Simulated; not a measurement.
**Li3CaP: what a guessed cell relaxes into**

Aim: relax a trial structure of Li3CaP and see where it ends.

Computed with an electronic-structure code (DFT PBE, scalar-relativistic, plane waves, PAW, unless a step's input says otherwise).

**1. The starting structure**

Symmetry: P6_3/mmc, No. 194, hexagonal system. Conventional cell: a = 6.359 Å, b = 6.359 Å, c = 6.191 Å, α = 90.00°, β = 90.00°, γ = 120.00°. Li (site symmetry 2/m) is surrounded by 2 P at 2.40 Å. Ca (site symmetry -6m2) is surrounded by 2 Ca at 3.10 Å and 12 Li at 3.54 Å. P (site symmetry -6m2) has 6 Li at 2.40 Å as nearest neighbours.

Structure file:

```xyz
10
Lattice="6.3594 0.0000 0.0000 -3.1797 5.5074 0.0000 0.0000 0.0000 6.1913" Properties=species:S:1:pos:R:3 pbc="T T T"
Li   -1.5898    2.7537    3.0956
Li    1.5898    2.7537    3.0956
Li    3.1797    0.0000    3.0956
Li   -1.5898    2.7537    0.0000
Li    1.5898    2.7537    0.0000
Li    3.1797    0.0000    0.0000
Ca    0.0000    0.0000    1.5478
Ca    0.0000    0.0000    4.6434
P     0.0000    3.6716    4.6434
P     3.1797    1.8358    1.5478
```

Recipe of the guess: 6-connected net, bridging atoms on its edges, guests in its cages (P6_3/mmc, No. 194). Its size is a rough estimate.

**2. A first look at the guess**

Contents of input.yaml:

```yaml
crystal:
  lattice:
    - [6.35935457, 0.0, 0.0]
    - [-3.17967729, 5.50736261, 0.0]
    - [0.0, 0.0, 6.19126094]
  atoms:
    - { symbol: Li, position: [0.0, 0.5, 0.5] }
    - { symbol: Li, position: [0.5, 0.5, 0.5] }
    - { symbol: Li, position: [0.5, 0.0, 0.5] }
    - { symbol: Li, position: [0.0, 0.5, 0.0] }
    - { symbol: Li, position: [0.5, 0.5, 0.0] }
    - { symbol: Li, position: [0.5, 0.0, 0.0] }
    - { symbol: Ca, position: [0.0, 0.0, 0.25] }
    - { symbol: Ca, position: [0.0, 0.0, 0.75] }
    - { symbol: P, position: [0.33333333, 0.66666667, 0.75] }
    - { symbol: P, position: [0.66666667, 0.33333333, 0.25] }
basis:
  ecutwfc: 420
kpoints:
  mp_grid: { grid: [3, 3, 4] }
hamiltonian:
  xc: pbe
scf:
  occupations: { method: gaussian, width: 0.1 }
  lower_state_search: "off"
output:
  forces: true
  stress: true
  eigenvalues: true
```

On the command line:

```bash
dft run input.yaml --threads 1 --pin off --max-ram 2560MiB --backend cpu --events-out ev --progress --plain --runs-dir out
```

Output, shortened:

```text
Warning: RAYON_NUM_THREADS=1 ignored (pool sized by the plan → 1); use --threads N
[...]
Pseudopotentials: kind: paw
Pseudopotential: Li, paw, valence charge 3, recommended cutoff 420 eV (normal), Li.paw
Pseudopotential: Ca, paw, valence charge 10, recommended cutoff 420 eV (normal), Ca.paw
Pseudopotential: P, paw, valence charge 5, recommended cutoff 420 eV (normal), P.paw
Functional definition: PBE
[...]
Crystal: 10 atoms, lattice volume = 216.838 Å³
Basis set: ecut = 420 eV, 4221 PW (Γ), exchange–correlation on 90×90×90 points (8 copies of the dense FFT grid, shifted against one another)
Bands: 34, of which v1, the nominal top of the filled ones, is band 24 counted from 1 (23 counted from 0)
Symmetry: 24 space group operations
[...]
Entropy (-TS):   -0.040359 eV (-4.036 meV/atom)
Fermi energy:    4.236965 eV
[...]
--- Forces (eV/Å), atoms counted from 1 ---
  atom   1  Li    -0.00000000     0.00000000    -0.00000000
  atom   2  Li    -0.00000000     0.00000000    -0.00000000
  atom   3  Li    -0.00000000    -0.00000000     0.00000000
  atom   4  Li    -0.00000000     0.00000000    -0.00000000
  atom   5  Li    -0.00000000    -0.00000000     0.00000000
  atom   6  Li    -0.00000000    -0.00000000    -0.00000000
  atom   7  Ca     0.00000000    -0.00000000     0.00000000
  atom   8  Ca    -0.00000000     0.00000000    -0.00000000
[...]
--- Stress (GPa, compression-positive) ---
       -1.069237       0.000000       0.000000
        0.000000      -1.069237      -0.000000
        0.000000      -0.000000       8.267922
  P = ⅓ Tr σ = 2.0431 GPa (20.431 kbar)
--- Band table (eV; the first three rows and the last of 9) ---
[...]
```

It took 5.1 s on 1 thread of Arm Neoverse V1, shared host; peak memory 0.42 GiB.

The probe gives pressure 2.0 GPa, largest force 0.00 eV/Å, gap on this mesh none (metal). The relaxation goes to the converged mesh at once.

**3. Final relaxation**

input.yaml, as its differences from that of step 2:

```diff
@@ -19,3 +19,3 @@
 kpoints:
-  mp_grid: { grid: [3, 3, 4] }
+  mp_grid: { grid: [6, 6, 6] }
 hamiltonian:
@@ -24,3 +24,2 @@
   occupations: { method: gaussian, width: 0.1 }
-  lower_state_search: "off"
 output:
@@ -29 +28,6 @@
   eigenvalues: true
+relax:
+  adjacent_minimum: "off"
+  f_tol: 0.01
+  max_steps: 80
+  cell: { stress_tol: 0.05 }
```

On the command line:

```bash
dft run input.yaml --threads 1 --pin off --max-ram 2560MiB --backend cpu --events-out ev --progress --plain --runs-dir out
```

Output:

```text
Warning: RAYON_NUM_THREADS=1 ignored (pool sized by the plan → 1); use --threads N
Engine: dft, aarch64-unknown-linux-gnu
[... 5 set-up lines as earlier in the session ...]
  parameter kappa = 0.804
  parameter beta = 0.06672455060314922
  exchange = pbe_x(kappa = kappa, mu = beta*pi^2/3)
  correlation = pbe_c(beta = beta)
Crystal: 10 atoms, lattice volume = 216.838 Å³
Basis set: ecut = 420 eV, 4221 PW (Γ), exchange–correlation on 90×90×90 points (8 copies of the dense FFT grid, shifted against one another)
Bands: 34, of which v1, the nominal top of the filled ones, is band 24 counted from 1 (23 counted from 0)
[... 1 set-up line as earlier in the session ...]
Space group: P63/mmc (ITA 194), of the structure as read, at distance tolerance 6.0e-5 Å
k-points: 28 of 216
Non-local potential: Li, projectors of the file, l = 0: 3, l = 1: 2, l = 2: 1
Non-local potential: Ca, projectors of the file, l = 0: 3, l = 1: 2, l = 2: 2
Non-local potential: P, projectors of the file, l = 0: 2, l = 1: 2, l = 2: 2
PAW form: soft (Blöchl's): semilocal exchange-correlation on the pseudo side does not see the compensation charge
PAW one-centre angular grid: Li, 110 points (default); XC on 64 Gauss nodes
PAW one-centre angular grid: Ca, 110 points (default); XC on 64 Gauss nodes
PAW one-centre angular grid: P, 110 points (default); XC on 64 Gauss nodes
Initial density: superposition of atomic densities (neutral atoms: chi_scale 0, normalization atom), corrected by the library's trained network
Initial wavefunctions: pseudopotential atomic-orbital guess
Functional: x = pbe(κ = 0.804, μ = 0.2195149727645171), c = pbe(β = 0.06672455060314922)
SCF iter   1: F=—  HF=-6375.774452 eV  |F-HF|=—  |Δ(HF+E_count)|=         —  Δρ=5.14e-3  dr2=2.23e-1  ethr=1.77e-3  ⟨swp⟩=13.0  Hψ=6250  notcnv=0
preconditioner: auto → Kerker (q_TF=auto, 2.122 Å⁻¹)  [metal: Δε(μ)=0.026 eV  Ē_g=5.312 eV  σ=0.100 eV  W_gap=0.15  n_scr=28 (ndim 8)  ℏωp=11.3 eV  f_vac=0.000  D(μ)=7.60/eV (n_scr^D=70)]
SCF iter   2: F=—  HF=-6375.747944 eV  |F-HF|=—  |Δ(HF+E_count)|=   2.65e-2  Δρ=2.62e-3  dr2=5.25e-2  ethr=4.65e-4  ⟨swp⟩=2.0  Hψ=1273  notcnv=0  defer=52
SCF iter   3: F=—  HF=-6375.739851 eV  |F-HF|=—  |Δ(HF+E_count)|=   8.09e-3  Δρ=8.58e-4  dr2=5.73e-3  ethr=1.09e-4  ⟨swp⟩=2.0  Hψ=1025  notcnv=0  defer=52
SCF iter   4: F=—  HF=-6375.739141 eV  |F-HF|=—  |Δ(HF+E_count)|=   7.09e-4  Δρ=2.69e-4  dr2=3.34e-4  ethr=1.19e-5  ⟨swp⟩=2.0  Hψ=1041  notcnv=0  defer=52
SCF iter   5: F=—  HF=-6375.739144 eV  |F-HF|=—  |Δ(HF+E_count)|=   2.56e-6  Δρ=6.02e-5  dr2=1.29e-5  ethr=6.95e-7  ⟨swp⟩=2.3  Hψ=1108  notcnv=0  defer=52
SCF iter   6: F=—  HF=-6375.739088 eV  |F-HF|=—  |Δ(HF+E_count)|=   5.60e-5  Δρ=1.96e-5  dr2=1.61e-6  ethr=2.69e-8  ⟨swp⟩=2.1  Hψ=1200  notcnv=0  defer=56
SCF iter   7: F=-6375.739088 eV  HF=-6375.739088 eV  |F-HF|=3.32e-8  |Δ(HF+E_count)|=   3.28e-7  Δρ=5.42e-6  dr2=8.53e-8  ethr=2.08e-10  ⟨swp⟩=11.4  Hψ=4911  notcnv=0
SCF 1 converged in 7 iterations: F = -6375.739088 eV  dr2 = 8.53e-8
relax step   1: F+E_penalty+E_count = -6375.73908799 eV  Δ(F+E_penalty+E_count) = +0.000e0 eV  max|allowed force component| = 1.230e-16 eV/Å  Δτ_max = 0.0000 Å  P = +1.995 GPa  Ω = 216.838 Å³  (7 SCF iters, dr2 threshold 1.00e-7 eV, accepted)
Crystal: 10 atoms, lattice volume = 222.090 Å³
Basis set: ecut = 420 eV, 4353 PW (Γ), exchange–correlation on 90×90×90 points (8 copies of the dense FFT grid, shifted against one another)
Initial density: handed on by an earlier stage of this run
Initial wavefunctions: those handed on with the density
iter 1 solved again at ethr=2.52e-5 eV; its pass at ethr=3.10e-3 eV (dr2=1.21e-2 eV) is discarded
SCF iter   1: F=—  HF=-6376.220158 eV  |F-HF|=—  |Δ(HF+E_count)|=         —  Δρ=1.81e-3  dr2=1.20e-2  ethr=2.52e-5  ⟨swp⟩=2.1  Hψ=5800  notcnv=0
preconditioner: auto → Kerker (q_TF=auto, 2.114 Å⁻¹)  [metal: Δε(μ)=0.009 eV  Ē_g=5.219 eV  σ=0.100 eV  W_gap=0.05  n_scr=28 (ndim 8)  ℏωp=11.1 eV  f_vac=0.000  D(μ)=6.78/eV (n_scr^D=58)]
SCF iter   2: F=—  HF=-6376.218649 eV  |F-HF|=—  |Δ(HF+E_count)|=   1.51e-3  Δρ=1.06e-3  dr2=3.86e-3  ethr=2.50e-5  ⟨swp⟩=1.2  Hψ=970  notcnv=0
SCF iter   3: F=—  HF=-6376.218529 eV  |F-HF|=—  |Δ(HF+E_count)|=   1.20e-4  Δρ=2.07e-4  dr2=1.17e-4  ethr=8.05e-6  ⟨swp⟩=2.3  Hψ=1311  notcnv=0
SCF iter   4: F=—  HF=-6376.218507 eV  |F-HF|=—  |Δ(HF+E_count)|=   2.20e-5  Δρ=5.62e-5  dr2=1.65e-5  ethr=2.43e-7  ⟨swp⟩=2.2  Hψ=1363  notcnv=0
SCF iter   5: F=—  HF=-6376.218509 eV  |F-HF|=—  |Δ(HF+E_count)|=   1.92e-6  Δρ=1.83e-5  dr2=1.26e-6  ethr=3.44e-8  ⟨swp⟩=2.1  Hψ=1270  notcnv=0
SCF iter   6: F=-6376.218509 eV  HF=-6376.218509 eV  |F-HF|=1.20e-8  |Δ(HF+E_count)|=   2.41e-8  Δρ=5.46e-6  dr2=1.33e-7  ethr=2.08e-9  ⟨swp⟩=7.4  Hψ=3796  notcnv=0
SCF 2 converged in 6 iterations: F = -6376.218509 eV  dr2 = 1.33e-7
relax step   2: F+E_penalty+E_count = -6376.21850938 eV  Δ(F+E_penalty+E_count) = -4.794e-1 eV  max|allowed force component| = 2.054e-16 eV/Å  Δτ_max = 0.0000 Å  P = +0.912 GPa  Ω = 222.090 Å³  energy of the carried Pulay correction = -1.638e-4 eV  (6 SCF iters, dr2 threshold 1.00e-6 eV, accepted)
Crystal: 10 atoms, lattice volume = 223.205 Å³
Basis set: ecut = 420 eV, 4421 PW (Γ), exchange–correlation on 90×90×90 points (8 copies of the dense FFT grid, shifted against one another)
iter 1 solved again at ethr=2.72e-5 eV; its pass at ethr=3.10e-3 eV (dr2=1.31e-2 eV) is discarded
SCF iter   1: F=—  HF=-6376.602744 eV  |F-HF|=—  |Δ(HF+E_count)|=         —  Δρ=1.84e-3  dr2=1.27e-2  ethr=2.72e-5  ⟨swp⟩=2.0  Hψ=5905  notcnv=0
preconditioner: auto → Kerker (q_TF=auto, 2.112 Å⁻¹)  [metal: Δε(μ)=0.027 eV  Ē_g=5.258 eV  σ=0.100 eV  W_gap=0.15  n_scr=28 (ndim 8)  ℏωp=11.1 eV  f_vac=0.000  D(μ)=5.74/eV (n_scr^D=28)]
SCF iter   2: F=—  HF=-6376.601950 eV  |F-HF|=—  |Δ(HF+E_count)|=   7.95e-4  Δρ=1.07e-3  dr2=3.98e-3  ethr=2.65e-5  ⟨swp⟩=1.1  Hψ=965  notcnv=0
SCF iter   3: F=—  HF=-6376.602183 eV  |F-HF|=—  |Δ(HF+E_count)|=   2.34e-4  Δρ=2.59e-4  dr2=2.95e-4  ethr=8.29e-6  ⟨swp⟩=2.0  Hψ=1154  notcnv=0
SCF iter   4: F=—  HF=-6376.602143 eV  |F-HF|=—  |Δ(HF+E_count)|=   4.05e-5  Δρ=5.03e-5  dr2=1.22e-5  ethr=6.15e-7  ⟨swp⟩=2.1  Hψ=1278  notcnv=0
SCF iter   5: F=—  HF=-6376.602143 eV  |F-HF|=—  |Δ(HF+E_count)|=   4.61e-7  Δρ=1.78e-5  dr2=1.44e-6  ethr=2.55e-8  ⟨swp⟩=2.0  Hψ=1345  notcnv=0
SCF iter   6: F=-6376.602143 eV  HF=-6376.602143 eV  |F-HF|=3.01e-8  |Δ(HF+E_count)|=   1.39e-7  Δρ=6.14e-6  dr2=1.54e-7  ethr=2.08e-9  ⟨swp⟩=7.8  Hψ=3808  notcnv=0
SCF 3 converged in 6 iterations: F = -6376.602143 eV  dr2 = 1.54e-7
relax step   3: F+E_penalty+E_count = -6376.60214314 eV  Δ(F+E_penalty+E_count) = -3.836e-1 eV  max|allowed force component| = 1.110e-16 eV/Å  Δτ_max = 0.0000 Å  P = +0.187 GPa  Ω = 223.205 Å³  energy of the carried Pulay correction = -1.804e-4 eV  (6 SCF iters, dr2 threshold 1.00e-6 eV, accepted)
[... from here on, the SCF cycles and remarks between the steps are left out ...]
relax step   4: F+E_penalty+E_count = -6376.92144942 eV  Δ(F+E_penalty+E_count) = -3.193e-1 eV  max|allowed force component| = 1.462e-16 eV/Å  Δτ_max = 0.0000 Å  P = -0.118 GPa  Ω = 219.111 Å³  energy of the carried Pulay correction = -1.514e-5 eV  (6 SCF iters, dr2 threshold 1.00e-6 eV, accepted)
relax step   5: F+E_penalty+E_count = -6377.14459265 eV  Δ(F+E_penalty+E_count) = -2.231e-1 eV  max|allowed force component| = 2.216e-16 eV/Å  Δτ_max = 0.0000 Å  P = +0.042 GPa  Ω = 210.902 Å³  energy of the carried Pulay correction = +3.019e-4 eV  (6 SCF iters, dr2 threshold 1.00e-6 eV, accepted)
relax step   6: F+E_penalty+E_count = -6377.18917818 eV  Δ(F+E_penalty+E_count) = -4.459e-2 eV  max|allowed force component| = 9.252e-17 eV/Å  Δτ_max = 0.0000 Å  P = -0.617 GPa  Ω = 211.571 Å³  energy of the carried Pulay correction = +3.002e-4 eV  (6 SCF iters, dr2 threshold 1.00e-6 eV, accepted)
relax step   7: F+E_penalty+E_count = -6377.19804046 eV  Δ(F+E_penalty+E_count) = -8.862e-3 eV  max|allowed force component| = 1.358e-16 eV/Å  Δτ_max = 0.0000 Å  P = +0.059 GPa  Ω = 206.495 Å³  energy of the carried Pulay correction = +4.838e-4 eV  (5 SCF iters, dr2 threshold 1.00e-6 eV, accepted)
relax step   8: F+E_penalty+E_count = -6377.19819734 eV  Δ(F+E_penalty+E_count) = -1.569e-4 eV  max|allowed force component| = 2.285e-16 eV/Å  Δτ_max = 0.0000 Å  P = -0.002 GPa  Ω = 207.097 Å³  energy of the carried Pulay correction = +4.608e-4 eV  (5 SCF iters, dr2 threshold 1.69e-8 eV, accepted)
relax step   9: F+E_penalty+E_count = -6377.22558399 eV  Δ(F+E_penalty+E_count) = -2.739e-2 eV  max|allowed force component| = 1.008e-16 eV/Å  Δτ_max = 0.0000 Å  P = +0.169 GPa  Ω = 207.097 Å³  stress off target by 4.82e-1 GPa  SCF on the basis re-selected at this cell (its energy is not comparable with the rows above)  (7 SCF iters)
relax step  10: F+E_penalty+E_count = -6377.22830291 eV  Δ(F+E_penalty+E_count) = -2.719e-3 eV  max|allowed force component| = 2.226e-16 eV/Å  Δτ_max = 0.0000 Å  P = +0.032 GPa  Ω = 207.609 Å³  energy of the carried Pulay correction = -1.677e-5 eV  (4 SCF iters, dr2 threshold 5.82e-7 eV, accepted)
relax step  11: F+E_penalty+E_count = -6377.22841902 eV  Δ(F+E_penalty+E_count) = -1.161e-4 eV  max|allowed force component| = 9.078e-17 eV/Å  Δτ_max = 0.0000 Å  P = +0.002 GPa  Ω = 207.711 Å³  energy of the carried Pulay correction = -1.996e-5 eV  (5 SCF iters, dr2 threshold 2.31e-8 eV, accepted)
iter 1 solved again at ethr=2.88e-7 eV; its pass at ethr=3.10e-3 eV (dr2=1.38e-4 eV) is discarded
SCF iter   1: F=—  HF=-6377.228383 eV  |F-HF|=—  |Δ(HF+E_count)|=         —  Δρ=1.20e-5  dr2=1.26e-8  ethr=2.88e-7  ⟨swp⟩=3.6  Hψ=8742  notcnv=0
eigensolver tolerance schedule: the retry pair's looser diagonalisation over-reported the residual by 10982.79 of it (diagonalisation noise at an unbounded share of the residual, at the tolerance the schedule requests for it); recorded, not acted on — ethr = c·dr2/N_el stays at c = 1.0e-1
preconditioner: auto → Kerker (q_TF=auto, 2.137 Å⁻¹)  [metal: Δε(μ)=0.015 eV  Ē_g=5.656 eV  σ=0.100 eV  W_gap=0.08  n_scr=34 (ndim 8)  ℏωp=11.5 eV  f_vac=0.000  D(μ)=2.36/eV (n_scr^D=8)]
SCF iter   2: F=—  HF=-6377.228448 eV  |F-HF|=—  |Δ(HF+E_count)|=   6.53e-5  Δρ=6.14e-6  dr2=4.79e-9  ethr=2.62e-11  ⟨swp⟩=3.9  Hψ=2043  notcnv=0
SCF iter   3: F=—  HF=-6377.228449 eV  |F-HF|=—  |Δ(HF+E_count)|=   7.52e-7  Δρ=9.14e-7  dr2=5.74e-10  ethr=9.97e-12  ⟨swp⟩=2.0  Hψ=1234  notcnv=0
SCF iter   4: F=—  HF=-6377.228449 eV  |F-HF|=—  |Δ(HF+E_count)|=   1.39e-8  Δρ=1.93e-7  dr2=1.34e-10  ethr=1.20e-12  ⟨swp⟩=2.1  Hψ=1205  notcnv=0
SCF iter   5: F=-6377.228449 eV  HF=-6377.228449 eV  |F-HF|=9.09e-12  |Δ(HF+E_count)|=  1.56e-10  Δρ=5.51e-8  dr2=1.19e-11  ethr=1.00e-12  ⟨swp⟩=8.0  Hψ=3741  notcnv=0
SCF 12 converged in 5 iterations: F = -6377.228449 eV  dr2 = 1.19e-11
relax step  12: F+E_penalty+E_count = -6377.22844875 eV  Δ(F+E_penalty+E_count) = -2.973e-5 eV  max|allowed force component| = 1.790e-16 eV/Å  Δτ_max = 0.0000 Å  P = +0.002 GPa  Ω = 207.711 Å³  stress off target by 3.48e-3 GPa  SCF on the basis re-selected at this cell (its energy is not comparable with the rows above)  (5 SCF iters)
basis re-selected at this cell: Δ(F+E_penalty+E_count) = -2.973e-5 eV, ΔP = +0.000 GPa vs the last step (what re-selecting the basis moved, of the pressure what is left beyond the Pulay correction that the steps carried, after the strain that the cell walked since its last selection, with what the two solves' SCF thresholds leave and, on support functions, any second-order correction that the steps lacked; it is no measure of the basis error at this ecutwfc). This SCF's stress stands 3.48e-3 GPa from its target on what of the cell is left free (relax.cell.stress_tol is 5.00e-2 GPa) and its largest allowed force component is 1.79e-16 eV/Å (relax.f_tol is 1.00e-2 eV/Å): within both
SCF converged after 5 iterations
Free energy (F): -6377.228449 eV
Harris-Foulkes:  -6377.228449 eV  (|F-HF|=9.09e-12)
Internal energy: -6377.216648 eV  (E = F + TS)
E sigma→0 (E₀):  -6377.222548 eV
Entropy (-TS):   -0.011801 eV (-1.180 meV/atom)
Fermi energy:    4.477874 eV
--- Per-component energies (eV) ---
  E_band       = -861.830480
  E_kinetic    = 823.965558
  E_local      = -2611.988976  (includes V_loc(G=0)·N_el)
  E_nonlocal   = -4.427347
  E_hartree    = 847.492098
  E_xc         = -459.761245
  E_vxc        = -544.146959  (∫ρ·V_xc dr)
  E_paw        = -2981.443405  (= ΣΔE_a)
  E_vpaw       = -220.217075  (= ΣTr[D̂ρ^β])
  E_aug_tail   = 0.000079  (compensation charges beyond the density's cutoff)
  E_ewald      = -1991.053411
  E_smearing   = -0.011801  (= −TS)
  E_closure    = 0.000000  (closes the sum)
  Σ components = -6377.228449   (vs F -6377.228449, Δ=0.00e0)
--- Forces (eV/Å), atoms counted from 1 ---
  atom   1  Li    -0.00000000    -0.00000000    -0.00000000
  atom   2  Li    -0.00000000    -0.00000000     0.00000000
  atom   3  Li    -0.00000000     0.00000000     0.00000000
  atom   4  Li     0.00000000    -0.00000000    -0.00000000
  atom   5  Li    -0.00000000    -0.00000000    -0.00000000
  atom   6  Li     0.00000000     0.00000000    -0.00000000
  atom   7  Ca    -0.00000000    -0.00000000    -0.00000000
  atom   8  Ca     0.00000000     0.00000000     0.00000000
  atom   9  P     -0.00000000    -0.00000000     0.00000000
  atom  10  P      0.00000000     0.00000000    -0.00000000
  max |Σ_I F_I| component: 6.01e-17 eV/Å
--- Stress (GPa, compression-positive) ---
        0.000939      -0.000000      -0.000000
       -0.000000       0.000939      -0.000000
       -0.000000      -0.000000       0.003477
  P = ⅓ Tr σ = 0.0018 GPa (0.018 kbar)
--- Band table (eV; the first three rows and the last of 28) ---
  k-point 0: bands = ["-42.1526", "-42.1521", "-42.1262", "-42.1262", "-42.1258", "-42.1258", "-37.2346", "-37.2293", "-18.2639", "-18.2639", "-18.2548", "-18.2548", "-18.2331", "-18.1482", "-5.5764", "-5.5510", "0.9375", "1.4926", "1.8830", "1.8830", "2.0774", "2.0774", "2.7371", "3.4970", "4.8523", "4.8523", "5.3866", "5.3866", "6.1227", "6.3988", "7.3009", "7.5576", "7.5576", "7.8220"]
  k-point 1: bands = ["-42.1526", "-42.1521", "-42.1262", "-42.1262", "-42.1259", "-42.1259", "-37.2343", "-37.2296", "-18.2633", "-18.2633", "-18.2554", "-18.2554", "-18.2275", "-18.1539", "-5.5743", "-5.5523", "0.9331", "1.3699", "1.8951", "1.8951", "2.0634", "2.0634", "2.9787", "3.6314", "4.8857", "4.8857", "5.3469", "5.3469", "5.9461", "6.0194", "7.2360", "7.5693", "7.5693", "7.8047"]
  k-point 2: bands = ["-42.1525", "-42.1522", "-42.1261", "-42.1261", "-42.1259", "-42.1259", "-37.2333", "-37.2306", "-18.2616", "-18.2616", "-18.2571", "-18.2571", "-18.2120", "-18.1696", "-5.5689", "-5.5562", "0.9440", "1.1636", "1.9288", "1.9288", "2.0258", "2.0258", "3.5263", "3.9778", "4.9780", "4.9780", "5.2426", "5.2426", "5.2889", "5.4267", "7.3796", "7.6076", "7.6076", "7.7497"]
  k-point 27: bands = ["-42.1392", "-42.1392", "-42.1392", "-42.1392", "-42.1260", "-42.1260", "-37.2319", "-37.2319", "-18.2621", "-18.2621", "-18.2609", "-18.2609", "-18.1908", "-18.1908", "-5.4462", "-5.4462", "0.9683", "0.9683", "1.1570", "1.1570", "1.8543", "1.8543", "4.3782", "4.3782", "4.9259", "4.9259", "5.1768", "5.1768", "6.7840", "6.7840", "6.9288", "6.9288", "7.7629", "7.7629"]
--- Relaxed structure (10 steps of the walk, 10 accepted, 2 SCFs on fresh bases) ---
  F+E_penalty+E_count = -6377.22844875 eV   max|allowed force component| = 1.790e-16 eV/Å   (the final SCF, on the basis selected at the relaxed cell)
  cell:  # Å, volume = 207.7106 Å³
    - [5.570070369733686, 2.528465513880067e-9, -6.650140526904555e-27]
    - [-2.785035187056558, 4.823822439792119, -1.2687188096040277e-17]
    - [3.572565163530952e-33, -1.426266939105318e-17, 7.730482617849654]
  atoms:
    - { symbol: Li, position: [7.391788139254029e-19, 0.5, 0.5] }
    - { symbol: Li, position: [0.5, 0.5000000000000001, 0.5] }
    - { symbol: Li, position: [0.5, -3.678647392551021e-26, 0.5] }
    - { symbol: Li, position: [-1.213132622176208e-36, 0.5, -5.7777898331617076e-34] }
    - { symbol: Li, position: [0.5, 0.5000000000000001, -2.8888949165808538e-34] }
    - { symbol: Li, position: [0.5, -1.2717534206756737e-45, 7.986133914113984e-34] }
    - { symbol: Ca, position: [3.3703774026776627e-34, 6.7407548053553255e-34, 0.25] }
    - { symbol: Ca, position: [-1.925929944387236e-34, -3.851859888774472e-34, 0.7500000000000001] }
    - { symbol: P, position: [0.33333333333333326, 0.6666666666666667, 0.7500000000000001] }
    - { symbol: P, position: [0.6666666666666665, 0.33333333333333337, 0.25] }
```

It took 2.8 min on 1 thread of Arm Neoverse V1, shared host; peak memory 0.52 GiB.

Relaxation path:

```csv
step,E - E(step 1) (eV/cell),largest force component (eV/Å),pressure (GPa),volume (Å³)
1,0.0000,0.0000,2.00,216.84
2,-0.4794,0.0000,0.91,222.09
3,-0.8631,0.0000,0.19,223.21
4,-1.1824,0.0000,-0.12,219.11
5,-1.4055,0.0000,0.04,210.90
6,-1.4501,0.0000,-0.62,211.57
7,-1.4590,0.0000,0.06,206.50
8,-1.4591,0.0000,0.00,207.10
9,-1.4865,0.0000,0.17,207.10
10,-1.4892,0.0000,0.03,207.61
11,-1.4893,0.0000,0.00,207.71
12,-1.4894,0.0000,0.00,207.71
```

Step 1 is the start. Steps 9, 12 each repeat the geometry before them on a plane-wave basis chosen anew, so the energy can jump there without any move.

|  | before | after | change |
| --- | --- | --- | --- |
| a (Å) | 6.359 | 5.570 | -12.4 % |
| b (Å) | 6.359 | 5.570 | -12.4 % |
| c (Å) | 6.191 | 7.730 | +24.9 % |
| volume (Å³/atom) | 21.68 | 20.77 | -4.2 % |
| shortest distance (Å) | 2.401 | 2.514 | +4.7 % |
| space group (0.01 Å) | P6_3/mmc | P6_3/mmc | same |

The run keeps the 24 symmetry operations of the start, so it could not have lowered the symmetry.

(Continued in part 2 of 2.)
